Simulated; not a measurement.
# C5H8O2 (delta-valerolactone): revPBE/6-31G(d) (spherical functions)

What is the vertical singlet–triplet gap of C5H8O2 (delta-valerolactone) at revPBE/6-31G* (spherical functions)? 

The calculation is run with an electronic-structure code.

25 further runs of the same task are left out: 25 set aside as unsound or not needed. Runs told in other sessions of the task aren't counted.

**1. The molecule**

C5H8O2: 15 atoms, total charge 0, spin state singlet. As SMILES, `O=C1CCCCO1`. The shape is that of a PBE0-D4/def2-TZVP optimisation. This is one conformer, not always the lowest.

Bond lengths: O1–C2 1.198 Å, C2–C3 1.512 Å, C3–C4 1.519 Å, C4–C5 1.515 Å, C5–C6 1.508 Å, C2–O7 1.345 Å, C6–O7 1.430 Å, C3–H8 1.090 Å, C3–H9 1.096 Å, C4–H10 1.092 Å, C4–H11 1.096 Å, C5–H12 1.095 Å, C5–H13 1.093 Å, C6–H14 1.091 Å, C6–H15 1.096 Å. Some angles: O1–C2–C3 122.1°, O1–C2–O7 118.9°, C3–C2–O7 118.9°, C2–C3–C4 115.8°, C3–C4–C5 108.7°, C4–C5–C6 108.9°, C5–C6–O7 113.9°, C2–O7–C6 122.5°, C2–C3–H8 106.7°, C2–C3–H9 104.8°.

**2. A single-point energy at revPBE/6-31G(d) (spherical functions)**

input.yaml

```yaml
basis:
  gaussian: {orbitals: 6-31G_st_-spherical.json}
crystal:
  periodic: [false, false, false]
  atoms:
    - {symbol: O, position_ang: [-1.641450, -2.096770, 1.041390]}
    - {symbol: C, position_ang: [-1.018270, -1.171200, 0.606410]}
    - {symbol: C, position_ang: [0.493010, -1.137570, 0.628380]}
    - {symbol: C, position_ang: [1.144100, -0.126960, -0.299830]}
    - {symbol: C, position_ang: [0.390300, 1.183630, -0.196720]}
    - {symbol: C, position_ang: [-1.048600, 0.951500, -0.583230]}
    - {symbol: O, position_ang: [-1.685800, -0.094100, 0.154710]}
    - {symbol: H, position_ang: [0.832150, -2.158440, 0.450330]}
    - {symbol: H, position_ang: [0.752280, -0.908130, 1.668720]}
    - {symbol: H, position_ang: [2.199320, -0.005860, -0.044760]}
    - {symbol: H, position_ang: [1.107950, -0.486440, -1.334150]}
    - {symbol: H, position_ang: [0.445590, 1.573400, 0.825580]}
    - {symbol: H, position_ang: [0.810190, 1.945780, -0.858580]}
    - {symbol: H, position_ang: [-1.664050, 1.835420, -0.411130]}
    - {symbol: H, position_ang: [-1.116730, 0.695750, -1.647110]}
hamiltonian: {xc: {name: revPBE}}
accuracy: high
output: {orbitals: {seedname: orbitals}}
```

The basis set 6-31G* is read from a file made from the Basis Set Exchange's data (not shown).

On the command line:

```
dft run input.yaml --threads 1 --pin off --max-ram 3480MiB --events-out events.jsonl --progress --plain --runs-dir runs
```

What it wrote:

```text
Warning: RAYON_NUM_THREADS=1 ignored (pool sized by the plan → 1); use --threads N
Functional definition: revPBE
  name "revPBE"
  parameter kappa = 1.245
  parameter beta = 0.06672455060314922
  exchange = pbe_x(kappa = kappa, mu = beta*pi^2/3)
  correlation = pbe_c(beta = beta)
2892 factors; integrals over basis functions are off by at most 3.5e-9 eV
mean field evaluation 1: about -9396.1647 eV, gradient 7.0e1 eV
mean field evaluation 2: about -9378.8512 eV, gradient 1.1e2 eV
mean field evaluation 4: about -9406.6023 eV, gradient 8.4e0 eV
mean field evaluation 8: about -9406.7258 eV, gradient 3.2e-1 eV
mean field evaluation 16: about -9406.7261 eV, gradient 3.4e-5 eV
mean field -9406.72606011 eV, -345.6908066011 hartree, gradient 6.4e-8 eV, S^2 0.000000; 0 other end points of the search recorded, 0 dependent functions left out
reference -9406.72606307 eV, -345.6908067098 hartree; 27, 27 occupied and 87, 87 virtual orbitals, 2892 factors
Total energy: -9406.72606307 eV, -345.6908067098 hartree
```

Wall time 15 s (1 thread of Arm Neoverse V1, shared host); peak memory 0.4 GiB.

**3. The triplet, same level**

molecule.yaml

```yaml
crystal:
  periodic: [false, false, false]
  atoms:
    - {symbol: O, position_ang: [-1.641450, -2.096770, 1.041390]}
    - {symbol: C, position_ang: [-1.018270, -1.171200, 0.606410]}
    - {symbol: C, position_ang: [0.493010, -1.137570, 0.628380]}
    - {symbol: C, position_ang: [1.144100, -0.126960, -0.299830]}
    - {symbol: C, position_ang: [0.390300, 1.183630, -0.196720]}
    - {symbol: C, position_ang: [-1.048600, 0.951500, -0.583230]}
    - {symbol: O, position_ang: [-1.685800, -0.094100, 0.154710]}
    - {symbol: H, position_ang: [0.832150, -2.158440, 0.450330]}
    - {symbol: H, position_ang: [0.752280, -0.908130, 1.668720]}
    - {symbol: H, position_ang: [2.199320, -0.005860, -0.044760]}
    - {symbol: H, position_ang: [1.107950, -0.486440, -1.334150]}
    - {symbol: H, position_ang: [0.445590, 1.573400, 0.825580]}
    - {symbol: H, position_ang: [0.810190, 1.945780, -0.858580]}
    - {symbol: H, position_ang: [-1.664050, 1.835420, -0.411130]}
    - {symbol: H, position_ang: [-1.116730, 0.695750, -1.647110]}
basis:
  gaussian: {orbitals: 6-31G_st_-spherical.json}
magnetization: {spin_polarized: true, initial_magnetization: 2}
output: {orbitals: {seedname: orbitals}}
total_charge: 0
accuracy: high
hamiltonian: {xc: {name: revPBE}}
```

The basis set 6-31G* is read from a file made from the Basis Set Exchange's data (not shown).

On the command line:

```
dft run molecule.yaml --threads 1 --pin off --max-ram 3480MiB --events-out events.jsonl --progress --plain --runs-dir runs
```

What it wrote:

```text
Warning: RAYON_NUM_THREADS=1 ignored (pool sized by the plan → 1); use --threads N
Functional definition: revPBE
  name "revPBE"
  parameter kappa = 1.245
  parameter beta = 0.06672455060314922
  exchange = pbe_x(kappa = kappa, mu = beta*pi^2/3)
  correlation = pbe_c(beta = beta)
2892 factors; integrals over basis functions are off by at most 3.5e-9 eV
mean field evaluation 1: about -9390.8725 eV, gradient 4.6e1 eV
mean field evaluation 2: about -9358.3870 eV, gradient 8.9e1 eV
mean field evaluation 4: about -9400.3321 eV, gradient 1.7e1 eV
mean field evaluation 8: about -9401.6052 eV, gradient 7.0e-1 eV
mean field evaluation 16: about -9401.5919 eV, gradient 2.1e-3 eV
mean field evaluation 32: about -9399.0229 eV, gradient 2.0e1 eV
mean field -9401.59190606 eV, -345.5021299198 hartree, gradient 3.4e-8 eV, S^2 2.003051; 5 other end points of the search recorded, 0 dependent functions left out
reference -9401.59190923 eV, -345.5021300364 hartree; 28, 26 occupied and 86, 88 virtual orbitals, 2892 factors
Total energy: -9401.59190923 eV, -345.5021300364 hartree
```

Run time: 33 s. Hardware: 1 thread of Arm Neoverse V1, shared host; peak memory 0.51 GiB.

**4. Outcome**

At revPBE/6-31G* (spherical functions):

| quantity | value |
| --- | --- |
| singlet: total energy | -345.69081 Eh |
| singlet: HOMO energy | -5.53 eV |
| singlet: LUMO energy | -0.31 eV |
| singlet: HOMO–LUMO gap | 5.22 eV |
| triplet: total energy | -345.50213 Eh |
| triplet: HOMO energy (highest over α and β) | -0.67 eV |
| triplet: ⟨S²⟩ | 2.003 |
| vertical energy of the triplet above the singlet | 5.134 eV |

In words: At this shape the triplet lies 5.13 eV (118 kcal/mol) above the singlet.
